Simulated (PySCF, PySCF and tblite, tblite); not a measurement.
**AlMe2(k2-BH4) (C₂H₁₀AlB): a path driven as a shift of bonds, and NMR exchange**

Aim: the barrier and rate of a shift of bonds in AlMe2(k2-BH4) (C₂H₁₀AlB), and what it does to NMR lines.

Programs: PySCF 2.14.0 with density-fitted response routines of our own, and tblite 0.8.0. All values are computed, except where a source is named. Atoms count from 0 throughout.

### Step 1. The starting structure

14 atoms, charge 0, multiplicity 1; geometry from: force field or distance geometry start.

Bonds of the start (Å): Al0–B9 2.25, Al0–C1 1.98, Al0–C5 1.97, Al0–H12 1.78, Al0–H13 1.78, B9–H10 1.17, B9–H11 1.18, B9–H12 1.29, B9–H13 1.29, C1–H2 1.11, C1–H3 1.09, C1–H4 1.11, C5–H6 1.10, C5–H7 1.10, C5–H8 1.10.

### Step 2. GFN2-xTB relaxation, start minimum

The job: settings as JSON, then the geometry in Å.

```
{"job": {"xc": "GFN2-xTB", "basis": "xTB", "kind": "relax"}, "charge": 0, "multiplicity": 1}
Al     0.109800    -0.113200     0.068900
C     -0.308700    -0.646700     1.925700
H     -0.144200    -1.724800     2.123900
H     -1.345400    -0.424400     2.195200
H      0.314900    -0.133200     2.683000
C      1.715500    -0.657600    -0.940800
H      1.570900    -0.604300    -2.027300
H      2.051000    -1.674500    -0.708000
H      2.588600    -0.018700    -0.723100
B     -1.363200     1.247900    -0.959200
H     -2.337400     1.620500    -0.421800
H     -1.150100     1.591100    -2.069000
H     -1.360100    -0.039700    -0.929400
H     -0.342200     1.577100    -0.240500
```

The run is started by

```
$ OMP_NUM_THREADS=1 python ens_run.py task.json out
```

One launch serves the whole session.

Output:

```text
step      E/eV     max force
  0    -317.10366    0.579
  1    -317.11036    0.134
  2    -317.11122    0.062
  3    -317.11156    0.052
  4    -317.11190    0.035
  5    -317.11201    0.028
  6    -317.11205    0.015
  7    -317.11206    0.009
  8    -317.11207    0.008
  9    -317.11208    0.009
 10    -317.11209    0.009
 11    -317.11210    0.008
 12    -317.11211    0.006
 13    -317.11211    0.006
 14    -317.11212    0.006
 15    -317.11212    0.007
 16    -317.11213    0.009
 17    -317.11214    0.011
 18    -317.11215    0.009
 19    -317.11216    0.006
 20    -317.11216    0.005
 21    -317.11216    0.006
 22    -317.11217    0.009
 23    -317.11218    0.009
 24    -317.11219    0.009
 25    -317.11220    0.009
 26    -317.11221    0.009
 27    -317.11222    0.012
 28    -317.11223    0.012
 29    -317.11225    0.010
 30    -317.11226    0.008
 31    -317.11226    0.007
 32    -317.11227    0.009
 33    -317.11228    0.009
 34    -317.11229    0.009
 35    -317.11229    0.011
 36    -317.11230    0.010
 37    -317.11231    0.012
 38    -317.11233    0.012
 39    -317.11234    0.007
 40    -317.11235    0.006
 41    -317.11235    0.006
 42    -317.11236    0.007
 43    -317.11237    0.010
 44    -317.11238    0.015
 45    -317.11241    0.021
 46    -317.11246    0.028
 47    -317.11258    0.040
 48    -317.11270    0.050
 49    -317.11276    0.041
 50    -317.11286    0.022
 51    -317.11290    0.016
 52    -317.11294    0.016
 53    -317.11300    0.026
 54    -317.11307    0.028
 55    -317.11310    0.020
 56    -317.11314    0.014
 57    -317.11317    0.013
 58    -317.11328    0.034
 59    -317.11334    0.032
 60    -317.11343    0.022
 61    -317.11349    0.021
 62    -317.11355    0.021
 63    -317.11359    0.032
 64    -317.11367    0.025
 65    -317.11376    0.025
 66    -317.11389    0.032
 67    -317.11396    0.034
 68    -317.11424    0.044
 69    -317.11471    0.046
 70    -317.11539    0.064
 71    -317.10999    0.377
 72    -317.11623    0.097
 73    -317.11675    0.032
 74    -317.11722    0.038
 75    -317.11748    0.076
 76    -317.11776    0.045
 77    -317.11800    0.021
 78    -317.11807    0.015
 79    -317.11810    0.012
 80    -317.11813    0.012
 81    -317.11817    0.016
 82    -317.11822    0.018
 83    -317.11830    0.021
 84    -317.11839    0.025
 85    -317.11849    0.028
 86    -317.11861    0.022
 87    -317.11874    0.027
 88    -317.11885    0.029
 89    -317.11892    0.023
 90    -317.11898    0.021
 91    -317.11902    0.015
 92    -317.11904    0.010
 93    -317.11906    0.009
 94    -317.11908    0.011
 95    -317.11910    0.011
 96    -317.11911    0.007
 97    -317.11911    0.004
 98    -317.11912    0.005
 99    -317.11912    0.006
100    -317.11913    0.006
101    -317.11914    0.006
102    -317.11914    0.005
103    -317.11914    0.004
104    -317.11915    0.003
105    -317.11915    0.003
106    -317.11915    0.003
```

Relaxing gained 0.015 eV and moved the atoms by 0.33 Å on average (rms).

### Step 3. Relaxed scan, to the middle

The job: settings as JSON, then the geometry in Å.

```
{"job": {"xc": "GFN2-xTB", "basis": "xTB", "coordinate": [["d", [12, 0], 1], ["d", [10, 0], -1]], "kind": "drive"}, "charge": 0, "multiplicity": 1}
Al     0.062908    -0.102563     0.106912
C     -0.303571    -0.756722     1.946692
H     -0.075219    -1.820450     2.080269
H     -1.357030    -0.625520     2.224040
H      0.277852    -0.228697     2.711914
C      1.651143    -0.627726    -0.960532
H      1.380838    -1.123831    -1.900223
H      2.309767    -1.318567    -0.421607
H      2.268896     0.231546    -1.246219
B     -1.283322     1.325211    -0.960620
H     -2.297225     1.860724    -0.701864
H     -0.775429     1.523365    -2.010734
H     -1.442360     0.052415    -0.839374
H     -0.417906     1.610342    -0.050819
```

Output:

```text
point  coordinate     E/eV
  0     -1.241     -317.10938
  1     -1.083     -317.11109
  2     -0.931     -317.10247
  3     -0.777     -317.09336
  4     -0.625     -317.07559
  5     -0.472     -317.05165
  6     -0.316     -317.04641
  7     -0.162     -317.02386
  8     -0.007     -317.00275
```

The highest point is number 8, 2.5 kcal/mol above the first.

### Step 4. Relaxed scan, from the middle, back

The job: settings as JSON, then the geometry in Å.

```
{"job": {"xc": "GFN2-xTB", "basis": "xTB", "coordinate": [["d", [12, 0], 1], ["d", [10, 0], -1]], "kind": "drive"}, "charge": 0, "multiplicity": 1}
Al     0.117031    -0.010396     0.052820
C     -0.364874    -0.613971     1.889656
H      0.355040    -1.338994     2.284945
H     -1.348317    -1.098512     1.913904
H     -0.418770     0.207374     2.613272
C      1.683547    -0.827264    -0.868970
H      1.391204    -1.402003    -1.754789
H      2.254359    -1.509811    -0.231943
H      2.391957    -0.072425    -1.230160
B     -1.271192     1.346046    -0.969184
H     -1.811484     1.055177     0.076920
H     -1.703815     2.280807    -1.532181
H     -1.207256     0.336680    -1.665343
H     -0.045479     1.610096    -0.610909
```

Output:

```text
point  coordinate     E/eV
  0     -0.169     -317.02581
  1     -0.325     -317.04793
  2     -0.479     -317.06922
  3     -0.634     -317.09018
  4     -0.787     -317.10543
  5     -0.940     -317.11272
  6     -1.093     -317.11198
  7     -1.250     -317.11319
```

### Step 5. Relaxed scan, from the middle, on

job is that of step 4.

Output:

```text
point  coordinate     E/eV
  0      0.155     -317.02748
  1      0.313     -317.04437
  2      0.472     -317.07212
  3      0.627     -317.09172
  4      0.782     -317.10694
  5      0.936     -317.11376
  6      1.091     -317.11266
  7      1.250     -317.11365
```

### Step 6. Nudged elastic band, leg 1

The job: settings as JSON, then the geometry in Å.

```
{"job": {"xc": "GFN2-xTB", "basis": "xTB", "kind": "neb"}, "charge": 0, "multiplicity": 1}
Al     0.122050    -0.106909     0.025822
C     -0.370702    -0.675307     1.862903
H      0.315417    -1.422672     2.277553
H     -1.374187    -1.114076     1.910042
H     -0.381087     0.163104     2.569414
C      1.705551    -0.790080    -0.962362
H      1.430707    -1.441445    -1.801101
H      2.383197    -1.374810    -0.329631
H      2.306591     0.016612    -1.399968
B     -1.306611     1.389013    -0.827788
H     -2.138640     1.576069    -0.008687
H     -1.366296     1.964506    -1.851107
H     -1.272400     0.123338    -1.064337
H     -0.163870     1.627683    -0.283036
```

Output:

```text
image   E - E0 / eV
  0       0.0000
  1       0.0057
  2       0.0416
  3       0.1019
  4       0.0341
  5       0.0019
  6      -0.0040
```

The highest point is number 3, 2.3 kcal/mol above the first.

### Step 7. Saddle search, leg 1

The job: settings as JSON, then the geometry in Å.

```
{"job": {"xc": "GFN2-xTB", "basis": "xTB", "kind": "saddle"}, "charge": 0, "multiplicity": 1}
Al     0.081423    -0.014824     0.066863
C     -0.313635    -0.592515     1.932862
H      0.472077    -1.246017     2.327104
H     -1.254666    -1.148016     2.020901
H     -0.403365     0.250597     2.627497
C      1.607118    -0.860152    -0.894254
H      1.304161    -1.446852    -1.768018
H      2.183414    -1.532099    -0.249654
H      2.310083    -0.107893    -1.271339
B     -1.256266     1.357072    -0.999440
H     -1.910206     0.793735    -0.133080
H     -1.740029     2.343484    -1.413179
H     -0.946663     0.537416    -1.844491
H     -0.133446     1.666063    -0.401772
```

Output:

```text
step      E/eV     max force
  0    -317.01425   0.0271
  1    -317.01896   0.0934
  2    -317.01656   0.0335
  3    -317.01831   0.0434
  4    -317.01970   0.0181
  5    -317.02046   0.0790
  6    -317.02009   0.0121
  7    -317.02069   0.0149
  8    -317.02105   0.0407
  9    -317.02090   0.0075
 10    -317.02118   0.0081
 11    -317.02141   0.0071
 12    -317.02167   0.0171
 13    -317.02191   0.0149
 14    -317.02214   0.0328
 15    -317.02216   0.0450
 16    -317.02232   0.0164
 17    -317.02235   0.0028
lowest wavenumbers (cm-1): -210.4 73.8 90.3 134.2 151.4 174.6
```

Point group Cs; 1 imaginary mode, 210i cm⁻¹, carried by H12, H10, H11, B9. Steps downhill from it reached both ends.

### Step 8. DFT refinement, start: PBE0-D3(BJ)/def2-SVP

The job: settings as JSON, then the geometry in Å.

```
{"job": {"xc": "PBE0", "basis": "def2-SVP", "kind": "refine"}, "charge": 0, "multiplicity": 1}
Al     0.122050    -0.106909     0.025822
C     -0.370702    -0.675307     1.862903
H      0.315417    -1.422672     2.277553
H     -1.374187    -1.114076     1.910042
H     -0.381087     0.163104     2.569414
C      1.705551    -0.790080    -0.962362
H      1.430707    -1.441445    -1.801101
H      2.383197    -1.374810    -0.329631
H      2.306591     0.016612    -1.399968
B     -1.306611     1.389013    -0.827788
H     -2.138640     1.576069    -0.008687
H     -1.366296     1.964506    -1.851107
H     -1.272400     0.123338    -1.064337
H     -0.163870     1.627683    -0.283036
```

Output:

```text
step      E/eV     max force
  0     -9499.87765   1.3741
  1     -9499.95586   0.5167
  2     -9499.97732   0.1863
  3     -9499.97312   0.3126
  4     -9499.97857   0.1536
  5     -9499.97977   0.1433
  6     -9499.97891   0.2627
  7     -9499.98106   0.1734
  8     -9499.97200   0.3504
  9     -9499.97732   0.3385
 10     -9499.98250   0.0668
 11     -9499.98316   0.0298
 12     -9499.98361   0.0546
 13     -9499.98393   0.0549
 14     -9499.98453   0.0436
 15     -9499.98514   0.0453
 16     -9499.98537   0.0353
 17     -9499.98556   0.0381
 18     -9499.98565   0.0578
 19     -9499.98571   0.0373
 20     -9499.98593   0.0214
 21     -9499.98601   0.0675
 22     -9499.98635   0.0440
 23     -9499.98694   0.0401
 24     -9499.98791   0.1494
```

It took 2.5 min on 1 thread of Arm Neoverse V1, shared host; peak memory 0.53 GiB.

Diagnosis: The run ended before it met its thresholds. Numbers from the part that failed are no properties of the molecule.

### Step 9. Shieldings, start: PBE0/pcSseg-1

The job, as its differences from that of step 8:

```diff
@@ -1,2 +1,2 @@
-{"job": {"xc": "PBE0", "basis": "def2-SVP", "kind": "refine"}, "charge": 0, "multiplicity": 1}
+{"job": {"kind": "nmr", "xc": "PBE0", "basis": "pcSseg-1", "pop": false}, "charge": 0, "multiplicity": 1}
 Al     0.122050    -0.106909     0.025822
```

Output:

```text
coarse grid: 11088 points
cycle   1  E = -349.1382679957  dE = -1.328e-01  |g| = 5.191e-01  |ddm| = 3.007e+00
cycle   2  E = -349.1291026492  dE =  9.165e-03  |g| = 5.560e-01  |ddm| = 9.295e-01
cycle   3  E = -349.2144346991  dE = -8.533e-02  |g| = 3.374e-02  |ddm| = 4.807e-01
cycle   4  E = -349.2147522309  dE = -3.175e-04  |g| = 1.390e-02  |ddm| = 4.557e-02
cycle   5  E = -349.2148171077  dE = -6.488e-05  |g| = 9.541e-04  |ddm| = 1.456e-02
cycle   6  E = -349.2148173956  dE = -2.879e-07  |g| = 1.747e-04  |ddm| = 1.545e-03
final grid: 99240 points
cycle   7  E = -349.2374700099  dE = -2.053e-05  |g| = 6.704e-03  |ddm| = 1.849e-02
cycle   8  E = -349.2374672472  dE =  2.763e-06  |g| = 7.540e-03  |ddm| = 1.126e-02
cycle   9  E = -349.2374820412  dE = -1.479e-05  |g| = 4.338e-04  |ddm| = 5.808e-03
cycle  10  E = -349.2374820946  dE = -5.331e-08  |g| = 7.989e-05  |ddm| = 4.616e-04
cycle  11  E = -349.2374820966  dE = -2.035e-09  |g| = 2.304e-05  |ddm| = 1.016e-04
cycle  12  E = -349.2374820967  dE = -1.397e-10  |g| = 3.126e-06  |ddm| = 3.014e-05
converged SCF energy = -349.2374820967

GIAO shielding tensors (ppm)
atom      isotropic    diamagn.    paramagn.     s11        s22        s33       span
  0 Al     344.697     798.192    -453.495    249.512    350.120    434.460    184.947
  1 C      195.463     252.134     -56.671    191.123    195.944    199.322      8.199
  2 H       31.784      30.297       1.487     27.142     29.095     39.114     11.972
  3 H       31.608      30.243       1.365     27.199     28.754     38.872     11.673
  4 H       31.603      30.235       1.369     27.231     28.726     38.854     11.622
  5 C      194.932     252.151     -57.219    191.561    193.727    199.508      7.947
  6 H       31.612      30.014       1.599     27.310     28.531     38.996     11.686
  7 H       31.664      30.213       1.452     27.159     29.082     38.752     11.594
  8 H       31.592      30.064       1.528     27.071     28.710     38.996     11.925
  9 B      127.349     198.790     -71.440    117.442    124.942    139.664     22.221
 10 H       29.473      30.870      -1.397     27.365     28.614     32.439      5.073
 11 H       29.059      29.966      -0.907     27.160     27.593     32.424      5.263
 12 H       32.048      33.602      -1.554     30.140     30.936     35.068      4.928
 13 H       32.057      33.613      -1.556     30.137     30.932     35.101      4.964
```

It took 15 s on 1 thread of Arm Neoverse V1, shared host; peak memory 0.58 GiB.

In short: HOMO -8.11 eV, LUMO -0.62 eV; dipole 1.80 D.

(Part 1 of 2 ends here.)
